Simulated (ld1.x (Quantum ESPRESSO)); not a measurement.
# Pseudopotential generation for V: PAW, PBEsol

Aim: build the potential from the settings below, then test how well it stands in for the atom: other configurations, scattering, ghost states and the plane-wave cutoff that it needs.

The numbers are computed with ld1.x (Quantum ESPRESSO) 7.5 (PBEsol, scalar-relativistic, spin-unpolarised reference atom).

## (1) Settings

The settings as typed:

```json
{
  "element": "vanadium (V, Z = 23)",
  "type": "PAW",
  "frozen core": "[Ne]",
  "valence charge": "13",
  "reference configuration": "3s2 3p6 3d3 4s2 4p0",
  "partial waves": "3s (bound): rcut 1.25, rcutus 1.55 bohr; 4s (bound): rcut 1.25, rcutus 1.55 bohr; 3p (bound): rcut 1.40, rcutus 1.50 bohr; 4p (bound, empty): rcut 1.40, rcutus 1.50 bohr; 3d (bound): rcut 1.05, rcutus 1.30 bohr; 3d channel at 0.65 Ry: rcut 1.05, rcutus 1.30 bohr",
  "local potential": "all-electron potential smoothed inside 1.15 bohr (lloc = -1)",
  "core correction": "Bessel-smoothed model core inside 0.70 bohr",
  "augmentation charge": "BESSEL, radius 0.95 bohr"
}
```

The outer shells as boxes (Hund's rule for the drawing; the calculation is spin-unpolarised):

```
[Ne] core
3s [↑↓]
3p [↑↓][↑↓][↑↓]
3d [↑ ][↑ ][↑ ][  ][  ]
4s [↑↓]
4p [  ][  ][  ]
```

An earlier all-electron run gives the scale for the radii.

All-electron outer shells of the reference configuration (PBEsol, scalar-relativistic, ld1.x):

| shell | level (eV) | outermost node (bohr) | outermost maximum (bohr) |
| --- | --- | --- | --- |
| 2s | -601.89 | 0.09 | 0.26 |
| 2p | -502.79 | – | 0.21 |
| 3s | -70.03 | 0.38 | 0.82 |
| 3p | -43.95 | 0.35 | 0.84 |
| 3d | -5.18 | – | 0.90 |
| 4s | -4.72 | 1.17 | 2.76 |
| 4p | -1.43 | 1.30 | 3.63 |

## (2) Generation

File V.in:

```
 &input
   title='V', zed=23., rel=1, dft='PBESOL', iswitch=3,
   config='[Ar] 3d3 4s2 4p0',
   nld=3, rlderiv=1.70, eminld=-7.0, emaxld=5.0, deld=0.02
 /
 &inputp
   pseudotype=3, lpaw=.true., tm=.true., lloc=-1, rcloc=1.15,
   nlcc=.true., new_core_ps=.true., rcore=0.70,
   which_augfun='BESSEL', rmatch_augfun=0.95,
   file_pseudopw='V.UPF', file_wfcaegen='ae.wfc', file_wfcncgen='nc.wfc', file_beta='beta', file_chi='chi', file_wfcusgen='us.wfc'
 /
6
3S  1  0   2.00   0.00  1.25  1.55  0.0
4S  2  0   2.00   0.00  1.25  1.55  0.0
3P  2  1   6.00   0.00  1.40  1.50  0.0
4P  3  1   0.00   0.00  1.40  1.50  0.0
3D  3  2   3.00   0.00  1.05  1.30  0.0
3D  3  2   0.00   0.65  1.05  1.30  0.0
 &test
   configts(1)='3s2 3p6 3d3 4s2 4p0'
 /
```

The run is started by

```
ld1.x < V.in > V.out
```

Output in V.out (without the banner and most projector matrices):

```text
     Program LD1 v.7.5
     --------------------------- All-electron run ----------------------------

     V
     scalar relativistic calculation

     atomic number is 23.00
     dft =PBESOL   lsd =0 sic =0 latt =0  beta=0.20 tr2=1.0E-14
     Exchange-correlation= PBESOL
                           (   1   4  10   8   0   0   0)
     mesh =1181 r(mesh) = 100.93793 a.u. xmin = -7.00 dx = 0.01250
     1 Ry =  13.60569312 eV, c = 137.03599908

     n l     nl                  e(Ry)          e(Ha)          e(eV)
     1 0     1S 1( 2.00)      -393.8337      -196.9169     -5358.3810
     2 0     2S 1( 2.00)       -44.2380       -22.1190      -601.8891
     2 1     2P 1( 6.00)       -36.9544       -18.4772      -502.7899
     3 0     3S 1( 2.00)        -5.1474        -2.5737       -70.0346
     3 1     3P 1( 6.00)        -3.2300        -1.6150       -43.9468
     3 2     3D 1( 3.00)        -0.3810        -0.1905        -5.1837
     4 0     4S 1( 2.00)        -0.3466        -0.1733        -4.7157
     4 1     4P 1( 0.00)        -0.1048        -0.0524        -1.4254

     final scf error:  4.9E-15 reached in  28 iterations

     Etot =   -1895.971570 Ry,    -947.985785 Ha,  -25796.007356 eV

     Ekin =    1913.287696 Ry,     956.643848 Ha,   26031.605244 eV
     Encl =   -4514.877961 Ry,   -2257.438980 Ha,  -61428.044020 eV
     Eh   =     793.754128 Ry,     396.877064 Ha,   10799.575083 eV
     Exc  =     -88.135434 Ry,     -44.067717 Ha,   -1199.143662 eV

     normalization and overlap integrals

     s(1S/1S) =  1.000000  <r> =   0.0665  <r2> =    0.0059  r(max) =   0.0435
     s(2S/2S) =  1.000000  <r> =   0.3085  <r2> =    0.1125  r(max) =   0.2565
     s(2P/2P) =  1.000000  <r> =   0.2743  <r2> =    0.0927  r(max) =   0.2074
     s(3S/3S) =  1.000000  <r> =   0.9493  <r2> =    1.0402  r(max) =   0.8204
     s(3P/3P) =  1.000000  <r> =   1.0173  <r2> =    1.2210  r(max) =   0.8411
     s(3D/3D) =  1.000000  <r> =   1.4493  <r2> =    2.8542  r(max) =   0.8954
     s(4S/4S) =  1.000000  <r> =   3.3373  <r2> =   12.8724  r(max) =   2.7580
     s(4P/4P) =  1.000000  <r> =   4.6680  <r2> =   25.8837  r(max) =   3.6310

     ------------------------ End of All-electron run ------------------------

     --------------------- Generating PAW atomic setup --------------------

      Generating local potential from pseudized AE potential:
      Matching radius rcloc =   1.1500

      Local pseudo, rcloc= 1.150 Estimated cut-off energy=    18.62 Ry

      Computing core charge for nlcc:

       r > 0.71 : true rho core
      Core charge pseudized with two Bessel functions
      Integrated core pseudo-charge :   2.24
      Wfc-us  3S rcutus= 1.552  Estimated cut-off energy=    22.41 Ry
      Wfc-us  4S rcutus= 1.552  Estimated cut-off energy=    45.65 Ry
      Wfc-us  3P rcutus= 1.514  Estimated cut-off energy=    36.19 Ry
      Wfc-us  4P rcutus= 1.514  Estimated cut-off energy=    65.01 Ry
      Wfc-us  3D rcutus= 1.303  Estimated cut-off energy=    66.81 Ry
      Wfc-us  3D rcutus= 1.303  Estimated cut-off energy=    71.47 Ry

     Required augmentation: BESSEL   radius:    0.950000
     Suggested rho cutoff for augmentation: 109.29 Ry

     Estimated PAW energy = -211.342320 Ryd

     The PAW screened D coefficients
     7.81409     3.87917     0.00000     0.00000     0.00000     0.00000
     3.87917     1.60146     0.00000     0.00000     0.00000     0.00000
     0.00000     0.00000     0.06286     0.32554     0.00000     0.00000
     0.00000     0.00000     0.32554     0.07264     0.00000     0.00000
     0.00000     0.00000     0.00000     0.00000    -0.88840    -0.61141
     0.00000     0.00000     0.00000     0.00000    -0.61141    -0.41024

     The PAW descreened D coefficients (US)
     2.01975    -0.34780     0.00000     0.00000     0.00000     0.00000
    -0.34780    -0.59965     0.00000     0.00000     0.00000     0.00000
     0.00000     0.00000     2.93700    -0.09714     0.00000     0.00000
     0.00000     0.00000    -0.09714    -0.25679     0.00000     0.00000
     0.00000     0.00000     0.00000     0.00000     2.00786     1.64997
     0.00000     0.00000     0.00000     0.00000     1.64997     1.34952

     ------------------- End of pseudopotential generation -------------------

     [... the all-electron block is printed once more ...]


     Computing logarithmic derivative in   1.70451
     Computing logarithmic derivative in   1.70451
     Computing the partial wave expansion
     R is outside the sphere for l=    0 j= 0.00
     R is outside the sphere for l=    0 j= 0.00
     R is outside the sphere for l=    1 j= 0.00
     R is outside the sphere for l=    1 j= 0.00
     R is outside the sphere for l=    2 j= 0.00
     R is outside the sphere for l=    2 j= 0.00

     ---------------------- Testing the pseudopotential ----------------------

     V
     scalar relativistic calculation

     atomic number is 23.00   valence charge is 13.00
     dft = SLA  PW   PSX  PSC   lsd =0 sic =0 latt =0  beta=0.20 tr2=1.0E-14
     mesh =1181 r(mesh) = 100.93793 xmin = -7.00 dx = 0.01250

     n l     nl             e AE (Ry)        e PS (Ry)    De AE-PS (Ry)
     1 0     3S   1( 2.00)       -5.14744       -5.14741       -0.00003
     2 1     3P   1( 6.00)       -3.23003       -3.23000       -0.00003
     3 2     3D   1( 3.00)       -0.38100       -0.38098       -0.00002
     2 0     4S   1( 2.00)       -0.34660       -0.34659       -0.00001
     3 1     4P   1( 0.00)       -0.10476       -0.10476       -0.00000

     eps = 4.5E-15  iter =  7

     Etot =   -1895.971570 Ry,    -947.985785 Ha,  -25796.007356 eV
     Etotps =  -211.342317 Ry,    -105.671159 Ha,   -2875.458712 eV

     Ekin =     166.520668 Ry,      83.260334 Ha,    2265.629101 eV
     Encl =    -406.165938 Ry,    -203.082969 Ha,   -5526.169103 eV
     Ehrt =     116.438475 Ry,      58.219237 Ha,    1584.226158 eV
     Ecxc =     -88.135522 Ry,     -44.067761 Ha,   -1199.144868 eV
     (Ecc =      -5.229515 Ry,      -2.614757 Ha,     -71.151174 eV)

     ---------------------- End of pseudopotential test ----------------------
```

It took 3.2 s on 1 thread of Intel Xeon 6975P-C, shared host. (Generation and the later configuration tests together.)

Partial waves on a coarse radial grid (AE all-electron, PS pseudo):

| r (bohr) | 4s AE | 4s PS | 3s AE | 3s PS |
| --- | --- | --- | --- | --- |
| 0.078 | 0.0206 | 0.1220 | 0.0794 | 0.2115 |
| 0.155 | -0.1298 | 0.2349 | -0.4835 | 0.4133 |
| 0.232 | -0.1537 | 0.3335 | -0.5879 | 0.6016 |
| 0.310 | -0.0814 | 0.4132 | -0.3406 | 0.7727 |
| 0.388 | 0.0263 | 0.4687 | 0.0435 | 0.9189 |
| 0.465 | 0.1272 | 0.4977 | 0.4184 | 1.0353 |
| 0.542 | 0.2036 | 0.5013 | 0.7249 | 1.1216 |
| 0.620 | 0.2498 | 0.4809 | 0.9451 | 1.1775 |
| 0.698 | 0.2657 | 0.4398 | 1.0781 | 1.2025 |
| 0.775 | 0.2560 | 0.3833 | 1.1373 | 1.1987 |
| 0.852 | 0.2268 | 0.3159 | 1.1417 | 1.1699 |
| 0.930 | 0.1826 | 0.2410 | 1.1061 | 1.1191 |
| 1.008 | 0.1286 | 0.1639 | 1.0440 | 1.0514 |
| 1.085 | 0.0697 | 0.0888 | 0.9673 | 0.9729 |
| 1.162 | 0.0083 | 0.0170 | 0.8829 | 0.8876 |
| 1.240 | -0.0543 | -0.0514 | 0.7952 | 0.7988 |
| 1.318 | -0.1155 | -0.1150 | 0.7093 | 0.7115 |
| 1.395 | -0.1732 | -0.1734 | 0.6287 | 0.6296 |
| 1.472 | -0.2277 | -0.2278 | 0.5537 | 0.5539 |
| 1.550 | -0.2789 | -0.2789 | 0.4842 | 0.4842 |
| 1.628 | -0.3260 | -0.3260 | 0.4214 | 0.4214 |
| 1.705 | -0.3682 | -0.3682 | 0.3661 | 0.3661 |
| 1.782 | -0.4062 | -0.4062 | 0.3170 | 0.3170 |
| 1.860 | -0.4405 | -0.4405 | 0.2732 | 0.2732 |
| 1.938 | -0.4709 | -0.4709 | 0.2349 | 0.2349 |
| 2.015 | -0.4971 | -0.4971 | 0.2019 | 0.2019 |

[end of part 1 of 2]
